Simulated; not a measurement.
# B2O: one candidate structure, part 2 of 3

Aim: relax B2O from this start, anti-beta-cristobalite type (Fd-3m, No. 227), and see where it ends.

DFT PBE, scalar-relativistic, plane waves, PAW.

### 4 Full relaxation (candidate A)

Input file input.yaml:

```yaml
crystal:
  lattice:
    - [0.0, 3.4664948743, 3.4664948743]
    - [3.4664948743, 0.0, 3.4664948743]
    - [3.4664948743, 3.4664948743, 0.0]
  atoms:
    - { symbol: B, position: [0.125, 0.125, 0.125] }
    - { symbol: B, position: [0.625, 0.125, 0.125] }
    - { symbol: B, position: [0.125, 0.125, 0.625] }
    - { symbol: B, position: [0.125, 0.625, 0.125] }
    - { symbol: O, position: [0.0, 0.0, 0.0] }
    - { symbol: O, position: [0.25, 0.25, 0.25] }
basis:
  ecutwfc: 420
kpoints:
  mp_grid: { grid: [10, 10, 10] }
hamiltonian:
  xc: pbe
scf:
  occupations: { method: gaussian, width: 0.1 }
output:
  forces: true
  stress: true
  eigenvalues: true
relax:
  adjacent_minimum: "off"
  f_tol: 0.01
  max_steps: 80
  cell: { stress_tol: 0.05 }
```

Launch:

```
> dft run input.yaml --threads 1 --pin off --max-ram 2560MiB --backend cpu --events-out ev --progress --plain --runs-dir out
```

Standard output:

```text
Warning: RAYON_NUM_THREADS=1 ignored (pool sized by the plan → 1); use --threads N
Engine: dft, x86_64-unknown-linux-gnu
Pseudopotentials: kind: paw
Pseudopotential: B, paw, valence charge 3, recommended cutoff 420 eV (normal), B.paw
Pseudopotential: O, paw, valence charge 6, recommended cutoff 420 eV (normal), O.paw
Functional definition: PBE
  parameter kappa = 0.804
  parameter beta = 0.06672455060314922
  exchange = pbe_x(kappa = kappa, mu = beta*pi^2/3)
  correlation = pbe_c(beta = beta)
Crystal: 6 atoms, lattice volume = 83.311 Å³
Basis set: ecut = 420 eV, 1639 PW (Γ), exchange–correlation on 72×72×72 points (8 copies of the dense FFT grid, shifted against one another)
Bands: 18, of which v1, the nominal top of the filled ones, is band 12 counted from 1 (11 counted from 0)
Symmetry: 48 space group operations
Space group: Fd-3m (ITA 227), of the structure as read, at distance tolerance 4.4e-5 Å
k-points: 47 of 1000
Non-local potential: B, projectors of the file, l = 0: 2, l = 1: 2, l = 2: 1
Non-local potential: O, projectors of the file, l = 0: 2, l = 1: 2, l = 2: 1
PAW form: soft (Blöchl's): semilocal exchange-correlation on the pseudo side does not see the compensation charge
PAW one-centre angular grid: B, 110 points (default); XC on 64 Gauss nodes
PAW one-centre angular grid: O, 110 points (default); XC on 64 Gauss nodes
Initial density: superposition of atomic densities (neutral atoms: chi_scale 0, normalization atom), corrected by the library's trained network
Initial wavefunctions: pseudopotential atomic-orbital guess
Functional: x = pbe(κ = 0.804, μ = 0.2195149727645171), c = pbe(β = 0.06672455060314922)
SCF iter   1: F=—  HF=-1739.492567 eV  |F-HF|=—  |Δ(HF+E_count)|=         —  Δρ=1.46e-2  dr2=1.70e-1  ethr=1.77e-3  ⟨swp⟩=5.9  Hψ=4354  notcnv=0
preconditioner: auto → Kerker (q_TF=auto, 2.217 Å⁻¹)  [metal: Δε(μ)=0.040 eV  Ē_g=9.634 eV  σ=0.100 eV  W_gap=0.22  n_scr=14 (ndim 8)  ℏωp=18.2 eV  f_vac=0.000  D(μ)=2.03/eV (n_scr^D=14)]
SCF iter   2: F=—  HF=-1739.474928 eV  |F-HF|=—  |Δ(HF+E_count)|=   1.76e-2  Δρ=8.14e-3  dr2=3.14e-2  ethr=7.08e-4  ⟨swp⟩=2.0  Hψ=1735  notcnv=0  defer=44
SCF iter   3: F=—  HF=-1739.478465 eV  |F-HF|=—  |Δ(HF+E_count)|=   3.54e-3  Δρ=3.28e-3  dr2=1.02e-2  ethr=1.31e-4  ⟨swp⟩=1.1  Hψ=823  notcnv=0  defer=44
SCF iter   4: F=—  HF=-1739.479374 eV  |F-HF|=—  |Δ(HF+E_count)|=   9.09e-4  Δρ=6.91e-4  dr2=6.99e-4  ethr=4.24e-5  ⟨swp⟩=2.5  Hψ=1306  notcnv=0  defer=44
SCF iter   5: F=—  HF=-1739.479576 eV  |F-HF|=—  |Δ(HF+E_count)|=   2.02e-4  Δρ=1.59e-4  dr2=3.68e-5  ethr=2.91e-6  ⟨swp⟩=2.2  Hψ=1037  notcnv=0  defer=44
SCF iter   6: F=—  HF=-1739.479592 eV  |F-HF|=—  |Δ(HF+E_count)|=   1.62e-5  Δρ=5.19e-5  dr2=3.75e-6  ethr=1.53e-7  ⟨swp⟩=2.2  Hψ=1054  notcnv=0  defer=44
SCF iter   7: F=—  HF=-1739.479597 eV  |F-HF|=—  |Δ(HF+E_count)|=   4.61e-6  Δρ=1.87e-5  dr2=3.23e-7  ethr=1.56e-8  ⟨swp⟩=2.3  Hψ=1060  notcnv=0  defer=44
SCF iter   8: F=-1739.479598 eV  HF=-1739.479598 eV  |F-HF|=2.16e-8  |Δ(HF+E_count)|=   8.70e-7  Δρ=4.51e-6  dr2=1.12e-8  ethr=4.17e-10  ⟨swp⟩=8.7  Hψ=3938  notcnv=0
SCF 1 converged in 8 iterations: F = -1739.479598 eV  dr2 = 1.12e-8
relax step   1: F+E_penalty+E_count = -1739.47959777 eV  Δ(F+E_penalty+E_count) = +0.000e0 eV  max|allowed force component| = 6.785e-17 eV/Å  Δτ_max = 0.0000 Å  P = +0.931 GPa  Ω = 83.311 Å³  (8 SCF iters, dr2 threshold 1.00e-7 eV, accepted)
Crystal: 6 atoms, lattice volume = 83.687 Å³
Initial density: handed on by an earlier stage of this run
Initial wavefunctions: those handed on with the density
iter 1 solved again at ethr=4.06e-7 eV; its pass at ethr=3.10e-3 eV (dr2=9.74e-5 eV) is discarded
SCF iter   1: F=—  HF=-1739.480526 eV  |F-HF|=—  |Δ(HF+E_count)|=         —  Δρ=4.41e-4  dr2=1.06e-4  ethr=4.06e-7  ⟨swp⟩=2.0  Hψ=5076  notcnv=0
preconditioner: auto → Kerker (q_TF=auto, 2.216 Å⁻¹)  [metal: Δε(μ)=0.030 eV  Ē_g=9.712 eV  σ=0.100 eV  W_gap=0.17  n_scr=14 (ndim 8)  ℏωp=18.2 eV  f_vac=0.006  D(μ)=1.94/eV (n_scr^D=14)]
SCF iter   2: F=—  HF=-1739.480502 eV  |F-HF|=—  |Δ(HF+E_count)|=   2.39e-5  Δρ=1.83e-4  dr2=1.49e-5  ethr=4.06e-7  ⟨swp⟩=2.6  Hψ=1442  notcnv=0
SCF iter   3: F=—  HF=-1739.480503 eV  |F-HF|=—  |Δ(HF+E_count)|=   9.31e-7  Δρ=8.99e-5  dr2=4.43e-6  ethr=6.21e-8  ⟨swp⟩=1.1  Hψ=858  notcnv=0
SCF iter   4: F=-1739.480504 eV  HF=-1739.480504 eV  |F-HF|=1.32e-7  |Δ(HF+E_count)|=   1.47e-6  Δρ=1.72e-5  dr2=5.08e-7  ethr=2.50e-9  ⟨swp⟩=3.3  Hψ=3482  notcnv=0
SCF 2 converged in 4 iterations: F = -1739.480504 eV  dr2 = 5.08e-7
relax step   2: F+E_penalty+E_count = -1739.48050428 eV  Δ(F+E_penalty+E_count) = -9.065e-4 eV  max|allowed force component| = 4.163e-16 eV/Å  Δτ_max = 0.0000 Å  P = +0.575 GPa  Ω = 83.687 Å³  energy of the carried Pulay correction = -8.604e-4 eV  (4 SCF iters, dr2 threshold 6.00e-7 eV, accepted)
Crystal: 6 atoms, lattice volume = 84.301 Å³
iter 1 solved again at ethr=1.10e-6 eV; its pass at ethr=3.10e-3 eV (dr2=2.64e-4 eV) is discarded
SCF iter   1: F=—  HF=-1739.480259 eV  |F-HF|=—  |Δ(HF+E_count)|=         —  Δρ=7.23e-4  dr2=2.87e-4  ethr=1.10e-6  ⟨swp⟩=2.0  Hψ=5162  notcnv=0
preconditioner: auto → Kerker (q_TF=auto, 2.213 Å⁻¹)  [metal: Δε(μ)=0.042 eV  Ē_g=9.654 eV  σ=0.100 eV  W_gap=0.24  n_scr=14 (ndim 8)  ℏωp=18.1 eV  f_vac=0.007  D(μ)=1.90/eV (n_scr^D=14)]
SCF iter   2: F=—  HF=-1739.480207 eV  |F-HF|=—  |Δ(HF+E_count)|=   5.24e-5  Δρ=2.97e-4  dr2=4.17e-5  ethr=1.10e-6  ⟨swp⟩=2.6  Hψ=1467  notcnv=0
SCF iter   3: F=—  HF=-1739.480211 eV  |F-HF|=—  |Δ(HF+E_count)|=   3.95e-6  Δρ=1.50e-4  dr2=1.35e-5  ethr=1.74e-7  ⟨swp⟩=1.0  Hψ=847  notcnv=0
SCF iter   4: F=—  HF=-1739.480216 eV  |F-HF|=—  |Δ(HF+E_count)|=   5.05e-6  Δρ=3.05e-5  dr2=1.79e-6  ethr=5.61e-8  ⟨swp⟩=2.6  Hψ=1113  notcnv=0
SCF iter   5: F=-1739.480216 eV  HF=-1739.480216 eV  |F-HF|=3.25e-8  |Δ(HF+E_count)|=   7.67e-7  Δρ=1.20e-5  dr2=1.51e-7  ethr=2.50e-9  ⟨swp⟩=5.9  Hψ=3939  notcnv=0
SCF 3 converged in 5 iterations: F = -1739.480216 eV  dr2 = 1.51e-7
relax step   3: F+E_penalty+E_count = -1739.48021644 eV  Δ(F+E_penalty+E_count) = +2.878e-4 eV  max|allowed force component| = 4.410e-16 eV/Å  Δτ_max = 0.0000 Å  P = +0.003 GPa  Ω = 84.301 Å³  energy of the carried Pulay correction = -2.259e-3 eV  (5 SCF iters, dr2 threshold 6.00e-7 eV, accepted)
Initial wavefunctions: pseudopotential atomic-orbital guess (no wavefunctions were taken with the density)
iter 1 solved again at ethr=6.40e-8 eV; its pass at ethr=3.10e-3 eV (dr2=1.53e-5 eV) is discarded
SCF iter   1: F=—  HF=-1739.482493 eV  |F-HF|=—  |Δ(HF+E_count)|=         —  Δρ=1.05e-4  dr2=8.15e-7  ethr=6.40e-8  ⟨swp⟩=3.3  Hψ=6615  notcnv=0
preconditioner: auto → Kerker (q_TF=auto, 2.213 Å⁻¹)  [metal: Δε(μ)=0.043 eV  Ē_g=9.657 eV  σ=0.100 eV  W_gap=0.24  n_scr=14 (ndim 8)  ℏωp=18.1 eV  f_vac=0.007  D(μ)=1.90/eV (n_scr^D=14)]
SCF iter   2: F=—  HF=-1739.482611 eV  |F-HF|=—  |Δ(HF+E_count)|=   1.17e-4  Δρ=5.32e-5  dr2=2.40e-7  ethr=3.40e-9  ⟨swp⟩=2.9  Hψ=1431  notcnv=0
SCF iter   3: F=—  HF=-1739.482652 eV  |F-HF|=—  |Δ(HF+E_count)|=   4.07e-5  Δρ=1.03e-5  dr2=4.06e-8  ethr=1.00e-9  ⟨swp⟩=2.8  Hψ=1408  notcnv=0
SCF iter   4: F=—  HF=-1739.482652 eV  |F-HF|=—  |Δ(HF+E_count)|=   6.07e-7  Δρ=2.25e-6  dr2=7.33e-9  ethr=1.69e-10  ⟨swp⟩=2.8  Hψ=1518  notcnv=0
SCF iter   5: F=—  HF=-1739.482652 eV  |F-HF|=—  |Δ(HF+E_count)|=   3.57e-8  Δρ=8.80e-7  dr2=4.87e-10  ethr=3.05e-11  ⟨swp⟩=2.0  Hψ=1032  notcnv=0
SCF iter   6: F=-1739.482652 eV  HF=-1739.482652 eV  |F-HF|=3.66e-11  |Δ(HF+E_count)|=  9.83e-10  Δρ=1.53e-7  dr2=2.71e-11  ethr=1.00e-12  ⟨swp⟩=3.0  Hψ=3341  notcnv=0
SCF 4 converged in 6 iterations: F = -1739.482652 eV  dr2 = 2.71e-11
relax step   4: F+E_penalty+E_count = -1739.48265218 eV  Δ(F+E_penalty+E_count) = -2.436e-3 eV  max|allowed force component| = 4.102e-16 eV/Å  Δτ_max = 0.0000 Å  P = +0.050 GPa  Ω = 84.301 Å³  stress off target by 4.96e-2 GPa  SCF on the basis re-selected at this cell (its energy is not comparable with the rows above)  (6 SCF iters)
basis re-selected at this cell: Δ(F+E_penalty+E_count) = -2.436e-3 eV, ΔP = +0.047 GPa vs the last step (what re-selecting the basis moved, of the pressure what is left beyond the Pulay correction that the steps carried, after the strain that the cell walked since its last selection, with what the two solves' SCF thresholds leave and, on support functions, any second-order correction that the steps lacked; it is no measure of the basis error at this ecutwfc). This SCF's stress stands 4.96e-2 GPa from its target on what of the cell is left free (relax.cell.stress_tol is 5.00e-2 GPa) and its largest allowed force component is 4.10e-16 eV/Å (relax.f_tol is 1.00e-2 eV/Å): within both
SCF converged after 6 iterations
Free energy (F): -1739.482652 eV
Harris-Foulkes:  -1739.482652 eV  (|F-HF|=3.66e-11)
Internal energy: -1739.473165 eV  (E = F + TS)
E sigma→0 (E₀):  -1739.477909 eV
Entropy (-TS):   -0.009487 eV (-1.581 meV/atom)
Fermi energy:    3.444080 eV
--- Per-component energies (eV) ---
  E_band       = -179.269772
  E_kinetic    = 531.097490
  E_local      = -1574.025810  (includes V_loc(G=0)·N_el)
  E_nonlocal   = 138.525554
  E_hartree    = 565.081798
  E_xc         = -262.843335
  E_vxc        = -323.829337  (∫ρ·V_xc dr)
  E_paw        = -629.274714  (= ΣΔE_a)
  E_vpaw       = -81.205953  (= ΣTr[D̂ρ^β])
  E_aug_tail   = 0.004744  (compensation charges beyond the density's cutoff)
  E_ewald      = -508.038893
  E_smearing   = -0.009487  (= −TS)
  E_closure    = 0.000000  (closes the sum)
  Σ components = -1739.482652   (vs F -1739.482652, Δ=0.00e0)
--- Forces (eV/Å), atoms counted from 1 ---
  atom   1  B     -0.00000000    -0.00000000    -0.00000000
  atom   2  B     -0.00000000     0.00000000     0.00000000
  atom   3  B     -0.00000000     0.00000000     0.00000000
  atom   4  B     -0.00000000     0.00000000    -0.00000000
  atom   5  O      0.00000000     0.00000000     0.00000000
  atom   6  O     -0.00000000    -0.00000000    -0.00000000
  max |Σ_I F_I| component: 3.70e-17 eV/Å
--- Stress (GPa, compression-positive) ---
        0.049622      -0.000000       0.000000
       -0.000000       0.049622      -0.000000
        0.000000      -0.000000       0.049622
  P = ⅓ Tr σ = 0.0496 GPa (0.496 kbar)
--- Band table (eV; the first three rows and the last of 47) ---
  k-point 0: bands = ["-22.6640", "-22.5290", "-8.9035", "-8.9035", "-8.9035", "-8.8386", "-8.8386", "-8.8386", "-0.6416", "2.1198", "2.1198", "3.8161", "3.8161", "3.8161", "5.9086", "5.9086", "5.9086", "8.4015"]
  k-point 1: bands = ["-22.6610", "-22.5310", "-9.0488", "-8.9669", "-8.9669", "-8.7764", "-8.7764", "-8.7118", "-0.5182", "2.1441", "2.1441", "3.7454", "3.8379", "3.8379", "5.7663", "5.9462", "5.9462", "8.1983"]
  k-point 2: bands = ["-22.6526", "-22.5367", "-9.2203", "-9.0457", "-9.0457", "-8.6999", "-8.6999", "-8.5866", "-0.1681", "2.2071", "2.2071", "3.5505", "3.9206", "3.9206", "5.3954", "6.0358", "6.0358", "7.6740"]
  k-point 46: bands = ["-22.5892", "-22.5892", "-9.4498", "-9.4498", "-8.9558", "-8.9558", "-8.3374", "-8.3374", "2.2423", "2.2423", "2.8119", "2.8119", "3.6394", "3.6394", "5.4180", "5.4180", "6.0982", "6.0982"]
--- Relaxed structure (3 steps of the walk, 3 accepted, 1 SCFs on fresh bases) ---
  F+E_penalty+E_count = -1739.48265218 eV   max|allowed force component| = 4.102e-16 eV/Å   (the final SCF, on the basis selected at the relaxed cell)
  cell:  # Å, volume = 84.3006 Å³
    - [1.3375351586350922e-34, 3.4801680916749835, 3.4801680916749835]
    - [3.4801680916749835, 5.923369988241123e-34, 3.4801680916749835]
    - [3.4801680916749835, 3.4801680916749835, 3.694144723849303e-34]
  atoms:
    - { symbol: B, position: [0.125, 0.125, 0.125] }
    - { symbol: B, position: [0.625, 0.125, 0.125] }
    - { symbol: B, position: [0.125, 0.125, 0.625] }
    - { symbol: B, position: [0.125, 0.625, 0.125] }
    - { symbol: O, position: [3.8582239373395365e-37, -4.967463319324678e-35, -8.10227026841307e-36] }
    - { symbol: O, position: [0.25, 0.25, 0.25] }
```

Wall time 9.1 s (1 thread of Intel Xeon 6975P-C (Granite Rapids), shared host); peak memory 0.43 GiB.

Relaxation path:

```csv
step,energy from step 1 (eV/cell),largest force component (eV/Å),pressure (GPa),volume (Å³)
1,0.0000,0.0000,0.93,83.31
2,-0.0009,0.0000,0.57,83.69
3,-0.0006,0.0000,0.00,84.30
4,-0.0031,0.0000,0.05,84.30
```

Step 1 is the start. Step 4 repeats the geometry before it on a plane-wave basis chosen anew for that cell, so its energy need not be comparable with the rows above.

Lengths and angles in the start's conventional setting:

|  | before | after | change |
| --- | --- | --- | --- |
| a (Å) | 6.933 | 6.960 | +0.4 % |
| b (Å) | 6.933 | 6.960 | +0.4 % |
| c (Å) | 6.933 | 6.960 | +0.4 % |
| volume (Å³/atom) | 13.89 | 14.05 | +1.2 % |
| shortest distance (Å) | 1.501 | 1.507 | +0.4 % |
| space group (0.01 Å) | Fd-3m | Fd-3m | same |

The run keeps the 48 symmetry operations of the start, so it could not have lowered the symmetry.

### 5 Changed: pseudopotentials.kind nc, n_extra_bands 8, ecutwfc left out

Input file input.yaml:

```yaml
crystal:
  lattice:
    - [0.0, 3.4801680917, 3.4801680917]
    - [3.4801680917, 0.0, 3.4801680917]
    - [3.4801680917, 3.4801680917, 0.0]
  atoms:
    - { symbol: B, position: [0.125, 0.125, 0.125] }
    - { symbol: B, position: [0.625, 0.125, 0.125] }
    - { symbol: B, position: [0.125, 0.125, 0.625] }
    - { symbol: B, position: [0.125, 0.625, 0.125] }
    - { symbol: O, position: [0.0, 0.0, 0.0] }
    - { symbol: O, position: [0.25, 0.25, 0.25] }
kpoints:
  mp_grid: { grid: [10, 10, 10] }
hamiltonian:
  xc: pbe
  pseudopotentials: { kind: nc }
scf:
  occupations: { method: gaussian, width: 0.1 }
  n_extra_bands: 8
output:
  forces: true
  eigenvalues: true
  stress: true
```

Launch:

```
> dft run input.yaml --threads 1 --pin off --max-ram 2560MiB --backend cpu --events-out ev --progress --plain --runs-dir out
```

Standard output (excerpt; [...] marks lines left out):

```text
Warning: RAYON_NUM_THREADS=1 ignored (pool sized by the plan → 1); use --threads N
scf.n_extra_bands = 8 over 12 filled bands (N_el = 24.0): the run solves 20 bands
[...]
Pseudopotentials: kind: nc
Pseudopotential: B, nc, valence charge 3, recommended cutoff 1116 eV (normal), B.nc.paw
Pseudopotential: O, nc, valence charge 6, recommended cutoff 1240 eV (normal), O.nc.paw
Functional definition: PBE
[...]
Crystal: 6 atoms, lattice volume = 84.301 Å³
[...]
  atom   6  O      0.00000000    -0.00000000     0.00000000
[...]
--- Stress (GPa, compression-positive) ---
       -0.043771       0.000000       0.000000
        0.000000      -0.043771      -0.000000
        0.000000      -0.000000      -0.043771
  P = ⅓ Tr σ = -0.0438 GPa (-0.438 kbar)
--- Band table (eV; the first three rows and the last of 47) ---
  k-point 0: bands = ["-22.6497", "-22.5125", "-8.9111", "-8.9111", "-8.9111", "-8.8475", "-8.8475", "-8.8475", "-0.6376", "2.1096", "2.1096", "3.8092", "3.8092", "3.8092", "5.9042", "5.9042", "5.9042", "8.4161", "8.4161", "8.4161"]
[...]
```

Wall time 9 s (1 thread of Intel Xeon 6975P-C (Granite Rapids), shared host); peak memory 0.64 GiB.

| run | ending | energy change | pressure (GPa) | gap (eV) | force (eV/Å) | cycles | time |
| --- | --- | --- | --- | --- | --- | --- | --- |
| step 4 | converged | - | 0.0 | 0.00 | 0.00 | - | 9.1 s |
| variant | converged | not comparable | 0.0 | 0.00 | 0.00 | 7 | 9 s |

A change of potentials puts the total energy on another scale; pressure, gap, moments and forces, where computed, barely move.

### 6 Reference for the rattle test (candidate A)

Input file input.yaml:

```yaml
crystal:
  lattice:
    - [0.0, 3.4801680917, 3.4801680917]
    - [3.4801680917, 0.0, 3.4801680917]
    - [3.4801680917, 3.4801680917, 0.0]
  atoms:
    - { symbol: B, position: [0.125, 0.125, 0.125] }
    - { symbol: B, position: [0.625, 0.125, 0.125] }
    - { symbol: B, position: [0.125, 0.125, 0.625] }
    - { symbol: B, position: [0.125, 0.625, 0.125] }
    - { symbol: O, position: [0.0, 0.0, 1.0] }
    - { symbol: O, position: [0.25, 0.25, 0.25] }
basis:
  ecutwfc: 420
kpoints:
  mp_grid: { grid: [6, 6, 6] }
hamiltonian:
  xc: pbe
scf:
  occupations: { method: gaussian, width: 0.1 }
output:
  forces: true
  stress: true
  eigenvalues: true
```

Launch:

```
> dft run input.yaml --threads 1 --pin off --max-ram 2560MiB --backend cpu --events-out ev --progress --plain --runs-dir out
```

Standard output (excerpt; [...] marks lines left out):

```text
[...]
SCF converged after 6 iterations
Free energy (F): -1739.471902 eV
[...]
E sigma→0 (E₀):  -1739.465789 eV
Entropy (-TS):   -0.012228 eV (-2.038 meV/atom)
Fermi energy:    3.527257 eV
[...]
--- Forces (eV/Å), atoms counted from 1 ---
  atom   1  B      0.00000000     0.00000000    -0.00000000
  atom   2  B      0.00000000     0.00000000     0.00000000
  atom   3  B      0.00000000     0.00000000     0.00000000
[...]
--- Stress (GPa, compression-positive) ---
       -0.591918      -0.000000       0.000000
        0.000000      -0.591918      -0.000000
        0.000000       0.000000      -0.591918
  P = ⅓ Tr σ = -0.5919 GPa (-5.919 kbar)
--- Band table (eV; the first three rows and the last of 16) ---
  k-point 0: bands = ["-22.6811", "-22.5468", "-8.9166", "-8.9166", "-8.9166", "-8.8527", "-8.8527", "-8.8527", "-0.6441", "2.1208", "2.1208", "3.8151", "3.8151", "3.8151", "5.9028", "5.9028", "5.9028", "8.4037"]
[...]
```

Run time: 0.9 s. Hardware: 1 thread of Intel Xeon 6975P-C (Granite Rapids), shared host; peak memory 0.38 GiB.

[end of part 2 of 3]
